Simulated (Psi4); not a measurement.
**B3LYP/def2-TZVP (sweep point 8) run of GaH3Cl− ([GaClH3]-)**

Aim: the vertical ionisation energy of GaH3Cl− ([GaClH3]-) at B3LYP/def2-TZVP (sweep point 8), from 2 runs. 

Program for the calculation: Psi4 1.11.

## (1) The structure to begin with

The species is GaH3Cl− (5 atoms), meant as a singlet with charge -1. As SMILES, `[H][Ga-]([H])([H])[Cl]`. Geometry: a GFN2-xTB relaxation, a rough one for these elements and not checked as a minimum.

Bond lengths: Ga1–Cl2 2.091 Å, Ga1–H3 1.572 Å, Ga1–H4 1.573 Å, Ga1–H5 1.572 Å. Angles: Cl2–Ga1–H3 109.8°, Cl2–Ga1–H4 109.1°, Cl2–Ga1–H5 109.3°, H3–Ga1–H4 109.5°, H3–Ga1–H5 109.7°, H4–Ga1–H5 109.4°.

## (2) The energy at B3LYP/def2-TZVP (sweep point 8)

clgah3.dat

```
memory 1600 MB

molecule m {
  -1 1
  Ga     0.00519675    -0.00175745    -0.19768425
  Cl     0.01424853    -0.03369382     3.75303388
  H      2.79834424     0.02254443    -1.21072863
  H     -1.41455449     2.43217201    -1.14732832
  H     -1.40321613    -2.41926518    -1.19729268
  units bohr
  symmetry c1
}

set basis def2-TZVP
set puream true
set scf_type pk
set dft_radial_points 99
set dft_spherical_points 590

energy_value = energy('b3lyp')
print_variables()
```

On the command line:

```sh
$ psi4 clgah3.dat clgah3.out -n 1
```

clgah3.out:

```text
[...]
  Running in c1 symmetry.
[...]
  Nuclear repulsion =  174.280749125555189
[...]
  Multiplicity = 1
[...]
  Nalpha       = 26
  Nbeta        = 26
[...]
    Number of basis functions: 103
[...]
   @RKS iter   1: -2384.45849109314349   -6.48403e-01   3.43288e-02 ADIIS/DIIS
[...]
   @RKS iter  10: -2387.02561836878158   -6.19548e-09   1.05588e-07 DIIS
[...]
    Orbital Energies [Eh]
    ---------------------
    Doubly Occupied:
       1A   -372.318270     2A   -101.291377     3A    -45.683724
       4A    -40.435400     5A    -40.434715     6A    -40.434706
       7A     -9.226985     8A     -6.984792     9A     -6.981413
      10A     -6.981407    11A     -5.262826    12A     -3.547916
      13A     -3.544396    14A     -3.544386    15A     -0.633696
      16A     -0.602210    17A     -0.602190    18A     -0.596965
      19A     -0.596938    20A     -0.572670    21A     -0.260534
      22A     -0.140396    23A     -0.138007    24A     -0.137917
      25A     -0.072761    26A     -0.072160
[...]
  @RKS Final Energy: -2387.02561836878158
   => Energetics <=
    Nuclear Repulsion Energy =            174.2807491255551895
    One-Electron Energy =               -3680.9565950123887887
    Two-Electron Energy =                1203.9727406446684199
    DFT Exchange-Correlation Energy =     -84.3225131266168546
    Empirical Dispersion Energy =           0.0000000000000000
    VV10 Nonlocal Energy =                  0.0000000000000000
    Total Energy =                      -2387.0256183687820339
[...]
 Multipole Moments:
 ------------------------------------------------------------------------------------
     Multipole            Electronic (a.u.)      Nuclear  (a.u.)        Total (a.u.)
 ------------------------------------------------------------------------------------
 L = 1.  Multiply by 2.5417464519 to convert [e a0] to [Debye]
 Dipole X            :          0.0255286           -0.0152881            0.0102405
 Dipole Y            :         -0.0200766            0.0109330           -0.0091436
 Dipole Z            :          0.6570337           -0.2747621            0.3822716
 Magnitude           :                                                    0.3825181
[...]
```

Run time: 9.3 s. Hardware: 1 thread of Intel Xeon 6975P-C (Granite Rapids), shared host; peak memory 0.69 GiB.

## (3) Doublet neutral GaH3Cl, same level

calc.inp

```
memory 1600 MB

molecule {
  0 2
  Ga     0.00519675    -0.00175745    -0.19768425
  Cl     0.01424853    -0.03369382     3.75303388
  H      2.79834424     0.02254443    -1.21072863
  H     -1.41455449     2.43217201    -1.14732832
  H     -1.40321613    -2.41926518    -1.19729268
  units au
  symmetry c1
}

set {
  basis def2-TZVP
  reference uks
  puream true
  scf_type pk
  dft_radial_points 99
  dft_spherical_points 590
  maxiter 150
}

E, wfn = energy("b3lyp", return_wfn=True)
```

On the command line:

```sh
$ psi4 calc.inp calc.out -n 1
```

calc.out:

```text
[...]
  Running in c1 symmetry.
[...]
  Nuclear repulsion =  174.280749125555189
[...]
  Multiplicity = 2
[...]
  Nalpha       = 26
  Nbeta        = 25
[...]
    Number of basis functions: 103
[...]
   @UKS iter   1: -2384.30040763231136   -4.90319e-01   3.42762e-02 DIIS/ADIIS
[...]
   @UKS iter  18: -2386.86653887642206   -3.40574e-08   7.23320e-07 DIIS
[...]
   @S^2 Observed:                7.585133746E-01
[...]
    Orbital Energies [Eh]
    ---------------------
    Alpha Occupied:
       1A   -372.570044     2A   -101.537209     3A    -45.935999
       4A    -40.688581     5A    -40.686878     6A    -40.686152
       7A     -9.470535     8A     -7.230284     9A     -7.226966
      10A     -7.223033    11A     -5.514107    12A     -3.800076
      13A     -3.796916    14A     -3.793417    15A     -0.877472
      16A     -0.857257    17A     -0.851573    18A     -0.848626
      19A     -0.847264    20A     -0.815255    21A     -0.513062
      22A     -0.395556    23A     -0.372703    24A     -0.363091
      25A     -0.337043    26A     -0.303672
    Alpha Virtual:
[...]
  @UKS Final Energy: -2386.86653887642206
   => Energetics <=
    Nuclear Repulsion Energy =            174.2807491255551895
    One-Electron Energy =               -3668.4165706655739996
    Two-Electron Energy =                1191.3457642580190168
    DFT Exchange-Correlation Energy =     -84.0764815944223614
    Empirical Dispersion Energy =           0.0000000000000000
    VV10 Nonlocal Energy =                  0.0000000000000000
    Total Energy =                      -2386.8665388764220552
[...]
 Multipole Moments:
 ------------------------------------------------------------------------------------
     Multipole            Electronic (a.u.)      Nuclear  (a.u.)        Total (a.u.)
 ------------------------------------------------------------------------------------
 L = 1.  Multiply by 2.5417464519 to convert [e a0] to [Debye]
 Dipole X            :         -0.2025861           -0.0152881           -0.2178742
 Dipole Y            :          0.3108138            0.0109330            0.3217468
 Dipole Z            :         -0.0130187           -0.2747621           -0.2877808
 Magnitude           :                                                    0.4835369
[...]
```

Wall time 20 s (1 thread of Intel Xeon 6975P-C (Granite Rapids), shared host); peak memory 0.69 GiB.

## (4) Outcome

Level: B3LYP/def2-TZVP (sweep point 8).

| quantity | value |
| --- | --- |
| singlet GaH3Cl−: total energy | -2387.02562 Eh |
| singlet GaH3Cl−: HOMO energy | -1.96 eV |
| singlet GaH3Cl−: LUMO energy | 5.67 eV |
| singlet GaH3Cl−: HOMO–LUMO gap (to an unbound level, set by the basis) | 7.64 eV |
| doublet neutral GaH3Cl: total energy | -2386.86654 Eh |
| doublet neutral GaH3Cl: dipole moment | 1.23 D |
| doublet neutral GaH3Cl: HOMO energy (highest over α and β) | -7.78 eV |
| doublet neutral GaH3Cl: LUMO energy (lowest over α and β) | -6.69 eV |
| doublet neutral GaH3Cl: ⟨S²⟩ | 0.759 |
| vertical detachment energy (to the doublet neutral) | 4.329 eV |

What this shows: Removing an electron at fixed nuclei costs 4.33 eV (100 kcal/mol). The negative HOMO energy of the first species, 1.96 eV, lies 2.37 eV below that difference.
